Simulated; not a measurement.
# SrFeTe2: a trial structure relaxed, part 2 of 2

The task: take a trial cell of SrFeTe2 to zero force and stress.

DFT PBE, scalar-relativistic, plane waves, PAW. Earlier steps stand in the parts before.

**4. Final relaxation**

The end of the coarse run is made exact in the group found at a tolerance of 0.06 Å and reduced to its primitive cell.

input.yaml

```yaml
crystal:
  lattice:
    - [-3.1497559329, 3.1497559329, 3.1858871204]
    - [3.1497559329, -3.1497559329, 3.1858871204]
    - [3.1497559329, 3.1497559329, -3.1858871204]
  atoms:
    - { symbol: Sr, position: [0.0, 0.0, 0.0] }
    - { symbol: Fe, position: [0.5, 0.5, 0.0], spin: 3.43 }
    - { symbol: Te, position: [0.5, 0.0, 0.5] }
    - { symbol: Te, position: [0.0, 0.5, 0.5] }
basis:
  ecutwfc: 420
kpoints:
  mp_grid: { grid: [10, 10, 10] }
hamiltonian:
  xc: pbe
scf:
  occupations: { method: gaussian, width: 0.1 }
output:
  forces: true
  stress: true
  eigenvalues: true
  populations: true
  write_density: true
  write_potential: true
  elf: true
  volumetric_format: npy
magnetization:
  spin_polarized: true
relax:
  adjacent_minimum: "off"
  f_tol: 0.01
  max_steps: 80
  cell: { stress_tol: 0.05 }
```

On the command line:

```
$ dft run input.yaml --threads 1 --pin off --max-ram 2560MiB --backend cpu --events-out ev --progress --plain --runs-dir out
```

What it wrote:

```text
Warning: RAYON_NUM_THREADS=1 ignored (pool sized by the plan → 1); use --threads N
Engine: dft, aarch64-unknown-linux-gnu
Pseudopotentials: kind: paw
Pseudopotential: Sr, paw, valence charge 10, recommended cutoff 420 eV (normal), Sr.paw
Pseudopotential: Fe, paw, valence charge 16, recommended cutoff 420 eV (normal), Fe.paw
Pseudopotential: Te, paw, valence charge 16, recommended cutoff 420 eV (normal), Te.paw
Functional definition: PBE
  parameter kappa = 0.804
  parameter beta = 0.06672455060314922
  exchange = pbe_x(kappa = kappa, mu = beta*pi^2/3)
  correlation = pbe_c(beta = beta)
Crystal: 4 atoms, lattice volume = 126.428 Å³
Basis set: ecut = 420 eV, 2491 PW (Γ), exchange–correlation on 80×80×80 points (8 copies of the dense FFT grid, shifted against one another)
Bands: 37, of which v1, the nominal top of the filled ones, is band 29 counted from 1 (28 counted from 0)
Symmetry: 16 space group operations
Space group: I4/mmm (ITA 139), of the structure as read, at distance tolerance 5.0e-5 Å
Magnetic group: BNS 139.531 (UNI 1191), of the structure as read, at distance tolerance 5.0e-5 Å
k-points: 102 of 1000
Non-local potential: Sr, projectors of the file, l = 0: 3, l = 1: 2, l = 2: 2
Non-local potential: Fe, projectors of the file, l = 0: 3, l = 1: 2, l = 2: 3, l = 3: 1
Non-local potential: Te, projectors of the file, l = 0: 2, l = 1: 2, l = 2: 2, l = 3: 2
PAW form: soft (Blöchl's): semilocal exchange-correlation on the pseudo side does not see the compensation charge
PAW one-centre angular grid: Sr, 110 points (default); XC on 64 Gauss nodes
PAW one-centre angular grid: Fe, 590 points (default); XC on 64 Gauss nodes
PAW one-centre angular grid: Te, 590 points (default); XC on 64 Gauss nodes
Initial density: superposition of atomic densities (chi_scale 0.1, normalization cell, long waves kept (reshape's long-wave potential 0.00 eV rms))
Starting moments: Σ|m| = 3.43 μB on 1 of 4 sites
Initial wavefunctions: pseudopotential atomic-orbital guess
Functional: x = pbe(κ = 0.804, μ = 0.2195149727645171), c = pbe(β = 0.06672455060314922)
SCF iter   1: F=—  HF=-21985.101526 eV  |F-HF|=—  |Δ(HF+E_count)|=         —  Δρ=2.75e-2 (↑1.41e-2 ↓2.75e-2)  dr2=3.03e0  dr2_m=1.25e-1  M=3.480 μB ∫|m|=3.790 μB  β_m=0.30  ethr=3.10e-3  ⟨swp⟩=8.5  Hψ=36986  notcnv=0
Mixer restart at iter 1: flushing history
preconditioner: auto → Kerker (q_TF=auto, 2.396 Å⁻¹)  [metal: Δε(μ)=0.001 eV  Ē_g=5.914 eV  σ=0.100 eV  W_gap=0.01  n_scr=18 (ndim 8)  ℏωp=15.5 eV  f_vac=0.000  D(μ)=5.53/eV (n_scr^D=50)]
spin=Collinear: Kerker preconditioning applied to the charge; magnetization (m = ρ↑ − ρ↓) channel mixes plain (no charge-response kernel on spin).
SCF iter   2: F=—  HF=-21984.643045 eV  |F-HF|=—  |Δ(HF+E_count)|=   4.58e-1  Δρ=1.59e-2 (↑1.09e-2 ↓1.59e-2)  dr2=1.41e0  dr2_m=6.19e-2  M=3.392 μB ∫|m|=3.717 μB  β_m=0.48  ethr=3.10e-3  ⟨swp⟩=2.4  Hψ=11123  notcnv=0  defer=334
SCF iter   3: F=—  HF=-21984.569534 eV  |F-HF|=—  |Δ(HF+E_count)|=   7.35e-2  Δρ=7.81e-3 (↑6.04e-3 ↓7.81e-3)  dr2=3.62e-1  dr2_m=1.52e-2  M=3.274 μB ∫|m|=3.645 μB  β_m=0.55  ethr=2.42e-3  ⟨swp⟩=3.0  Hψ=10862  notcnv=0  defer=335
SCF iter   4: F=—  HF=-21984.565301 eV  |F-HF|=—  |Δ(HF+E_count)|=   4.23e-3  Δρ=8.37e-3 (↑2.39e-3 ↓8.37e-3)  dr2=1.25e-1  dr2_m=2.34e-2  M=3.158 μB ∫|m|=3.541 μB  β_m=0.78  ethr=6.23e-4  ⟨swp⟩=3.1  Hψ=12099  notcnv=0  defer=346
SCF iter   5: F=—  HF=-21984.635644 eV  |F-HF|=—  |Δ(HF+E_count)|=         —  Δρ=1.43e-2 (↑2.45e-3 ↓1.43e-2)  dr2=6.07e-2  dr2_m=6.22e-2  M=3.143 μB ∫|m|=3.434 μB  β_m=1.00  ethr=2.15e-4  ⟨swp⟩=2.3  Hψ=12664  notcnv=0  defer=346
Mixer restart at iter 5: flushing history
SCF iter   6: F=—  HF=-21984.615386 eV  |F-HF|=—  |Δ(HF+E_count)|=   2.03e-2  Δρ=4.84e-3 (↑6.65e-4 ↓4.84e-3)  dr2=1.34e-2  dr2_m=6.52e-3  M=3.164 μB ∫|m|=3.421 μB  β_m=0.78  ethr=8.62e-5  ⟨swp⟩=2.0  Hψ=16284  notcnv=0  defer=362
SCF iter   7: F=—  HF=-21984.625167 eV  |F-HF|=—  |Δ(HF+E_count)|=   9.78e-3  Δρ=4.18e-3 (↑1.18e-3 ↓4.18e-3)  dr2=1.16e-2  dr2_m=5.11e-3  M=3.179 μB ∫|m|=3.415 μB  β_m=0.89  ethr=2.31e-5  ⟨swp⟩=2.0  Hψ=13906  notcnv=0  defer=359
SCF iter   8: F=—  HF=-21984.634100 eV  |F-HF|=—  |Δ(HF+E_count)|=   8.93e-3  Δρ=4.41e-3 (↑7.50e-4 ↓4.41e-3)  dr2=1.45e-2  dr2_m=4.94e-3  M=3.174 μB ∫|m|=3.385 μB  β_m=0.15  ethr=2.01e-5  ⟨swp⟩=2.0  Hψ=14292  notcnv=0  defer=363
SCF iter   9: F=—  HF=-21984.639332 eV  |F-HF|=—  |Δ(HF+E_count)|=   5.23e-3  Δρ=2.94e-3 (↑4.12e-4 ↓2.94e-3)  dr2=5.02e-3  dr2_m=2.72e-3  M=3.183 μB ∫|m|=3.378 μB  β_m=0.72  ethr=2.01e-5  ⟨swp⟩=2.0  Hψ=14390  notcnv=0  defer=362
SCF iter  10: F=—  HF=-21984.645298 eV  |F-HF|=—  |Δ(HF+E_count)|=   5.97e-3  Δρ=8.54e-4 (↑2.47e-4 ↓8.54e-4)  dr2=8.64e-4  dr2_m=2.72e-4  M=3.187 μB ∫|m|=3.350 μB  β_m=0.86  ethr=8.66e-6  ⟨swp⟩=2.0  Hψ=14183  notcnv=0  defer=362
SCF iter  11: F=—  HF=-21984.645273 eV  |F-HF|=—  |Δ(HF+E_count)|=   2.53e-5  Δρ=5.25e-4 (↑1.49e-4 ↓5.25e-4)  dr2=2.59e-4  dr2_m=6.02e-5  M=3.192 μB ∫|m|=3.346 μB  β_m=0.93  ethr=1.49e-6  ⟨swp⟩=2.0  Hψ=14438  notcnv=0  defer=362
SCF iter  12: F=—  HF=-21984.645379 eV  |F-HF|=—  |Δ(HF+E_count)|=   1.07e-4  Δρ=1.86e-4 (↑4.88e-5 ↓1.86e-4)  dr2=2.16e-5  dr2_m=9.44e-6  M=3.191 μB ∫|m|=3.347 μB  β_m=0.97  ethr=4.47e-7  ⟨swp⟩=2.0  Hψ=11157  notcnv=0  defer=361
SCF iter  13: F=—  HF=-21984.645395 eV  |F-HF|=—  |Δ(HF+E_count)|=   1.52e-5  Δρ=1.13e-4 (↑1.19e-5 ↓1.13e-4)  dr2=5.76e-6  dr2_m=3.71e-6  M=3.191 μB ∫|m|=3.349 μB  β_m=0.89  ethr=3.72e-8  ⟨swp⟩=2.2  Hψ=13600  notcnv=0  defer=360
SCF iter  14: F=—  HF=-21984.645402 eV  |F-HF|=—  |Δ(HF+E_count)|=   7.48e-6  Δρ=1.72e-5 (↑6.35e-6 ↓1.72e-5)  dr2=3.51e-7  dr2_m=1.14e-7  M=3.191 μB ∫|m|=3.349 μB  β_m=0.95  ethr=9.93e-9  ⟨swp⟩=2.0  Hψ=13544  notcnv=0  defer=361
SCF iter  15: F=—  HF=-21984.645402 eV  |F-HF|=—  |Δ(HF+E_count)|=   1.01e-7  Δρ=4.69e-6 (↑1.56e-6 ↓4.69e-6)  dr2=3.04e-8  dr2_m=4.57e-9  M=3.191 μB ∫|m|=3.349 μB  β_m=0.94  ethr=6.05e-10  ⟨swp⟩=2.0  Hψ=13526  notcnv=0  defer=361
SCF iter  16: F=-21984.645402 eV  HF=-21984.645402 eV  |F-HF|=1.09e-8  |Δ(HF+E_count)|=   9.50e-9  Δρ=3.77e-6 (↑6.03e-7 ↓3.77e-6)  dr2=1.59e-8  dr2_m=3.43e-9  M=3.191 μB ∫|m|=3.349 μB  ethr=5.24e-11  ⟨swp⟩=15.6  Hψ=57510  notcnv=0
SCF 1 converged in 16 iterations: F = -21984.645402 eV  dr2 = 1.59e-8
relax step   1: F+E_penalty+E_count = -21984.64540215 eV  Δ(F+E_penalty+E_count) = +0.000e0 eV  max|allowed force component| = 2.097e-29 eV/Å  Δτ_max = 0.0000 Å  P = +0.815 GPa  Ω = 126.428 Å³  (16 SCF iters, dr2 threshold 1.00e-7 eV, accepted)
[... from here on, the SCF cycles and remarks between the steps are left out ...]
relax step   2: F+E_penalty+E_count = -21984.74699845 eV  Δ(F+E_penalty+E_count) = -1.016e-1 eV  max|allowed force component| = 8.160e-28 eV/Å  Δτ_max = 0.0000 Å  P = +0.401 GPa  Ω = 129.741 Å³  energy of the carried Pulay correction = -5.128e-4 eV  (9 SCF iters, dr2 threshold 4.00e-7 eV, accepted)
relax step   3: F+E_penalty+E_count = -21984.77527153 eV  Δ(F+E_penalty+E_count) = -2.827e-2 eV  max|allowed force component| = 2.036e-29 eV/Å  Δτ_max = 0.0000 Å  P = +0.188 GPa  Ω = 132.562 Å³  energy of the carried Pulay correction = -9.416e-4 eV  (9 SCF iters, dr2 threshold 4.00e-7 eV, accepted)
relax step   4: F+E_penalty+E_count = -21984.77550312 eV  Δ(F+E_penalty+E_count) = -2.316e-4 eV  max|allowed force component| = 8.537e-28 eV/Å  Δτ_max = 0.0000 Å  P = -0.071 GPa  Ω = 133.569 Å³  energy of the carried Pulay correction = -1.083e-3 eV  (8 SCF iters, dr2 threshold 1.29e-7 eV, accepted)
relax step   5: F+E_penalty+E_count = -21984.77560826 eV  Δ(F+E_penalty+E_count) = -1.051e-4 eV  max|allowed force component| = 7.691e-29 eV/Å  Δτ_max = 0.0000 Å  P = -0.000 GPa  Ω = 133.309 Å³  energy of the carried Pulay correction = -1.046e-3 eV  (7 SCF iters, dr2 threshold 2.26e-8 eV, accepted)
relax step   6: F+E_penalty+E_count = -21984.77785761 eV  Δ(F+E_penalty+E_count) = -2.249e-3 eV  max|allowed force component| = 2.095e-29 eV/Å  Δτ_max = 0.0000 Å  P = +0.027 GPa  Ω = 133.309 Å³  stress off target by 7.63e-2 GPa  SCF on the basis re-selected at this cell (its energy is not comparable with the rows above)  (14 SCF iters)
relax step   7: F+E_penalty+E_count = -21984.77788656 eV  Δ(F+E_penalty+E_count) = -2.894e-5 eV  max|allowed force component| = 2.084e-29 eV/Å  Δτ_max = 0.0000 Å  P = +0.004 GPa  Ω = 133.493 Å³  energy of the carried Pulay correction = -2.548e-5 eV  (7 SCF iters, dr2 threshold 1.46e-8 eV, accepted)
relax step   8: F+E_penalty+E_count = -21984.77791185 eV  Δ(F+E_penalty+E_count) = -2.530e-5 eV  max|allowed force component| = 7.563e-29 eV/Å  Δτ_max = 0.0000 Å  P = +0.004 GPa  Ω = 133.493 Å³  stress off target by 1.32e-2 GPa  SCF on the basis re-selected at this cell (its energy is not comparable with the rows above)  (7 SCF iters)
basis re-selected at this cell: Δ(F+E_penalty+E_count) = -2.530e-5 eV, ΔP = -0.000 GPa vs the last step (what re-selecting the basis moved, of the pressure what is left beyond the Pulay correction that the steps carried, after the strain that the cell walked since its last selection, with what the two solves' SCF thresholds leave and, on support functions, any second-order correction that the steps lacked; it is no measure of the basis error at this ecutwfc). This SCF's stress stands 1.32e-2 GPa from its target on what of the cell is left free (relax.cell.stress_tol is 5.00e-2 GPa) and its largest allowed force component is 7.56e-29 eV/Å (relax.f_tol is 1.00e-2 eV/Å): within both
SCF converged after 7 iterations
Magnetization: 3.3796 μB (30.6898 up, 27.3102 down)
Absolute magnetization: 3.4844 μB (∫|ρ↑−ρ↓|, with the PAW one-centre terms)
Spin contamination: 0.0654 ħ² per cell (⟨S²⟩ above its minimum at these occupations)
Per-site moments (μB) at R_I (Å): [(-0.009641485911310477, 1.2828499937550715), (3.20609079651983, 1.2828499937550715), (0.027986516627430735, 1.2828499937550715), (0.02798651662743065, 1.2828499937550715)]
Free energy (F): -21984.777912 eV
Harris-Foulkes:  -21984.777912 eV  (|F-HF|=1.82e-11)
Internal energy: -21984.757420 eV  (E = F + TS)
E sigma→0 (E₀):  -21984.767666 eV
Entropy (-TS):   -0.020492 eV (-5.123 meV/atom)
Fermi energy:    7.932141 eV
--- Per-component energies (eV) ---
  E_band       = -1030.333096
  E_kinetic    = 949.550438
  E_local      = -6661.877456  (includes V_loc(G=0)·N_el)
  E_nonlocal   = -185.842413
  E_hartree    = 3248.162477
  E_xc         = -534.712230
  E_vxc        = -515.133206  (∫ρ·V_xc dr)
  E_paw        = -13394.091587  (= ΣΔE_a)
  E_vpaw       = -1113.356073  (= ΣTr[D̂ρ^β])
  E_aug_tail   = 0.000497  (compensation charges beyond the density's cutoff)
  E_ewald      = -5405.947145
  E_smearing   = -0.020492  (= −TS)
  E_closure    = 0.000000  (closes the sum)
  Σ components = -21984.777912   (vs F -21984.777912, Δ=0.00e0)
--- Forces (eV/Å), atoms counted from 1 ---
  atom   1  Sr    -0.00000000     0.00000000     0.00000000
  atom   2  Fe    -0.00000000    -0.00000000    -0.00000000
  atom   3  Te     0.00000000     0.00000000    -0.00000000
  atom   4  Te     0.00000000     0.00000000    -0.00000000
  max |Σ_I F_I| component: 1.01e-28 eV/Å
--- Stress (GPa, compression-positive) ---
       -0.001263       0.000000      -0.000000
        0.000000      -0.001263      -0.000000
        0.000000       0.000000       0.013174
  P = ⅓ Tr σ = 0.0035 GPa (0.035 kbar)
--- Band table (eV; the first three rows and the last of 204) ---
  k-point 0 ↑: bands = ["-80.8520", "-47.0816", "-46.8688", "-46.8688", "-28.8174", "-28.7985", "-28.7985", "-28.7934", "-28.7229", "-28.7229", "-28.6704", "-28.6647", "-28.6625", "-28.6621", "-27.6273", "-9.7490", "-9.7043", "-9.7043", "-3.7738", "-2.1998", "4.3777", "4.8261", "4.8261", "5.1397", "5.4438", "5.4438", "5.4591", "5.6248", "6.2580", "6.2580", "6.6568", "8.9940", "9.6316", "9.6316", "9.8226", "10.9625", "11.7399"]
[... 3 lines left out ...]
--- Relaxed structure (6 steps of the walk, 6 accepted, 2 SCFs on fresh bases) ---
  F+E_penalty+E_count = -21984.77791185 eV   max|allowed force component| = 7.563e-29 eV/Å   (the final SCF, on the basis selected at the relaxed cell)
  cell:  # Å, volume = 133.4931 Å³
    - [-3.1099393788001732, 3.1099393788001732, 3.4506030331532114]
    - [3.1099393788001732, -3.1099393788001732, 3.4506030331532114]
    - [3.1099393788001732, 3.1099393788001732, -3.4506030331532114]
  atoms:
    - { symbol: Sr, position: [-5.381361441090533e-38, -3.8602379691320785e-36, -3.780300233897056e-36] }
    - { symbol: Fe, position: [0.49999999999999994, 0.49999999999999994, 2.1354220456714186e-35] }
    - { symbol: Te, position: [0.5, 1.5156619916424932e-35, 0.5] }
    - { symbol: Te, position: [5.430759350197139e-35, 0.5, 0.5] }
--- Löwdin populations: 4 sites ---
  site symbol       q [e]    m [muB]
     0     Sr      8.5022    -0.0089
     1     Fe     15.5774     3.3039
     2     Te     16.7435     0.0441
     3     Te     16.7435     0.0441
  spilling = 0.007472 (of n_electrons = 58.000000)
```

Run time: 7.5 min. Hardware: 1 thread of Arm Neoverse V2, shared host; peak memory 0.92 GiB.

Step by step:

| step | energy from step 1 (eV/cell) | largest force component (eV/Å) | pressure (GPa) | volume (Å³) |
| --- | --- | --- | --- | --- |
| 1 | 0.0000 | 0.0000 | 0.82 | 126.43 |
| 2 | -0.1016 | 0.0000 | 0.40 | 129.74 |
| 3 | -0.1299 | 0.0000 | 0.19 | 132.56 |
| 4 | -0.1301 | 0.0000 | -0.07 | 133.57 |
| 5 | -0.1302 | 0.0000 | 0.00 | 133.31 |
| 6 | -0.1325 | 0.0000 | 0.03 | 133.31 |
| 7 | -0.1325 | 0.0000 | 0.00 | 133.49 |
| 8 | -0.1325 | 0.0000 | 0.00 | 133.49 |

Step 1 is the start. Steps 6, 8 each repeat the geometry before them on a plane-wave basis chosen anew, so the energy can jump there without any move.

Lengths and angles in the start's conventional setting:

|  | before | after | change |
| --- | --- | --- | --- |
| a (Å) | 6.300 | 6.220 | -1.3 % |
| b (Å) | 6.300 | 6.220 | -1.3 % |
| c (Å) | 6.372 | 6.901 | +8.3 % |
| volume (Å³/atom) | 31.61 | 33.37 | +5.6 % |
| shortest distance (Å) | 3.150 | 3.110 | -1.3 % |
| space group (0.01 Å) | I4/mmm | I4/mmm | same |

Forces and stress were held to the start's 16 operations: a distortion of lower symmetry was not tested.

Per atom:

```csv
atom,moment in the atom's sphere (μB),Löwdin electrons
Sr1,-0.01,8.50
Fe2,3.21,15.58
Te3,0.03,16.74
Te4,0.03,16.74
```

The Löwdin counts miss 0.43 of the 58 electrons, which the atomic orbitals do not span, so they are no charges.

Axes a, b and c in the maps are those of this run's conventional cell (a, b, c = 6.220, 6.220, 6.901 Å).

Density in a lattice plane of the grid's cell (edges 6.22 and 6.90 Å, at 0.000 of the third edge), which holds Sr and Fe and Te.

Ten even steps from ' ' (0.04 e/Å³) to '@' (35.94 e/Å³):
```
                    ::--::                  
                                            
                                            
                                            
                                            
                                            
                                            
                                            
==::                ::--::                ::
@@++..            ..--==--..            ..++
==::                ::--::                ::
                                            
                                            
                                            
                                            
                                            
                                            
                                            
                    ::--::                  
                  ..--==--..                
```
Columns run along the first of these edges and rows up along the second, over one cell in 22 and 20 even steps from the bottom left corner. Atoms in the plane (fractional): Sr at (0.00, 0.00), Fe at (0.00, 0.50), Te at (0.50, 0.50), Te at (0.50, 0.00).

ELF in the same plane.

Ten even steps from '0' (0.00) to '9' (0.89):
```
4798327863101368723897
9995116875434578611599
7741014776555677410147
1100002345555543200001
2211001123333321100112
5532112344555443211235
4421124566555665421124
5421135665434566531124
8631136653101356631136
9852136652030256631258
8631136653101356631136
5421135665434566531124
4421124566555665421124
5532112344555443211235
2211001123333321100112
1100002345555543200001
7741014776555677410147
9995116875434578611599
4798327863101368723897
0399327852030258723993
```
Columns run along the first of these edges and rows up along the second, over one cell in 22 and 20 even steps from the bottom left corner. Atoms in the plane (fractional): Sr at (0.00, 0.00), Fe at (0.00, 0.50), Te at (0.50, 0.50), Te at (0.50, 0.00).

Both are smooth fields of the valence electrons: close to the nuclei they are not physical.

Spin density (up less down) in a lattice plane of the grid's cell (edges 6.22 and 6.90 Å, at 0.000 of the third edge), which holds Sr and Fe and Te.

Ten even steps from '0' (-0.02 e/Å³) to '9' (7.50 e/Å³):
```
0000000000000000000000
0000000000000000000000
0000000000000000000000
0000000000000000000000
0000000000000000000000
0000000000000000000000
0000000000000000000000
0000000000000000000000
3210000000000000000012
9510000000000000000015
3210000000000000000012
0000000000000000000000
0000000000000000000000
0000000000000000000000
0000000000000000000000
0000000000000000000000
0000000000000000000000
0000000000000000000000
0000000000000000000000
0000000000000000000000
```
Columns run along the first of these edges and rows up along the second, over one cell in 22 and 20 even steps from the bottom left corner. Atoms in the plane (fractional): Sr at (0.00, 0.00), Fe at (0.00, 0.50), Te at (0.50, 0.50), Te at (0.50, 0.00).

Maxima of ELF outside the ion cores: 0.76 beside Te, off the lines to its neighbours, 1.3 Å from Te; 0.66 on the Te–Fe line, 1.4 Å from Te; 0.53 beside Fe, off the lines to its neighbours, 1.4 Å from Fe.

**5. A further run, with the input changed**

input.yaml

```yaml
crystal:
  lattice:
    - [-3.1099393788, 3.1099393788, 3.4506030332]
    - [3.1099393788, -3.1099393788, 3.4506030332]
    - [3.1099393788, 3.1099393788, -3.4506030332]
  atoms:
    - { symbol: Sr, position: [0.0, 0.0, 0.0] }
    - { symbol: Fe, position: [0.5, 0.5, 0.0], spin: 3.43 }
    - { symbol: Te, position: [0.5, 0.0, 0.5] }
    - { symbol: Te, position: [0.0, 0.5, 0.5] }
basis:
  ecutwfc: 420
kpoints:
  mp_grid: { grid: [10, 10, 10] }
hamiltonian:
  xc: pbe
scf:
  occupations: { method: gaussian, width: 0.1 }
  max_iter: 50
output:
  forces: true
  eigenvalues: true
  stress: true
magnetization:
  spin_polarized: true
total_charge: 4
```

On the command line:

```
$ dft run input.yaml --threads 1 --pin off --max-ram 2560MiB --backend cpu --events-out ev --progress --plain --runs-dir out
```

What it wrote, cut to the lines that bear on the results:

```text
Warning: RAYON_NUM_THREADS=1 ignored (pool sized by the plan → 1); use --threads N
[...]
[... 5 set-up lines as earlier in the session ...]
[...]
Crystal: 4 atoms, lattice volume = 133.493 Å³
[...]
--- Forces (eV/Å), atoms counted from 1 ---
  atom   1  Sr    -0.00000000     0.00000000     0.00000000
  atom   2  Fe     0.00000000    -0.00000000     0.00000000
  atom   3  Te     0.00000000     0.00000000     0.00000000
  atom   4  Te     0.00000000     0.00000000    -0.00000000
[...]
--- Stress (GPa, compression-positive) ---
        8.627430      -0.000000       0.000000
       -0.000000       8.627430       0.000000
        0.000000       0.000000       3.161312
  P = ⅓ Tr σ = 6.8054 GPa (68.054 kbar)
--- Band table (eV; the first three rows and the last of 204) ---
[...]
```

It took 89 s on 1 thread of Arm Neoverse V2, shared host; peak memory 0.88 GiB.

**6. Checking the result**

The run converged and reported no error. That alone doesn't make the input a sound one.

The suspect setting: total_charge is 4. The net charge is not the one intended, so the run treats another number of electrons.

To undo it: delete total_charge (the default then holds).

```csv
run,ending,energy change,pressure (GPa),gap (eV),abs. moment (μB),force (eV/Å),cycles,time
step 4,converged,-,0.0,0.00,3.48,0.00,-,7.5 min
altered,converged,not comparable,6.8,0.00,4.68,0.00,18,89 s
```

A change of charge puts the total energy on another scale; the pressure goes from 0.0 to 6.8 GPa and the absolute moment goes from 3.48 to 4.68 μB. A charged periodic cell is neutralised by a uniform background, so its energy and pressure also depend on the cell's size.

**7. Results**

What follows sums up all 2 parts. Changes of volume or cell count from the first structure of part 1.

```
                              quantity                                                                      value
symmetry at the end (tolerance 0.05 Å)                                               space group I4/mmm (No. 139)
                     conventional cell  a = 6.220 Å, b = 6.220 Å, c = 6.901 Å, α = 90.00°, β = 90.00°, γ = 90.00°
                                volume                                                              33.37 Å³/atom
              energy over the elements                                                              -0.04 eV/atom
                       gap on the mesh                                                               none (metal)
                          total moment                                                               3.38 μB/cell
```

**Reading.** The space group I4/mmm (No. 139) is kept, and the volume per atom grows by 15.3 % from the first guess. The formation energy of this structure is too near zero to say whether it is bound against the elements. No finished test with a distortion of lower symmetry is shown, so the end may be a saddle point. The runs treat Te without spin-orbit coupling. Other magnetic orders were not searched.
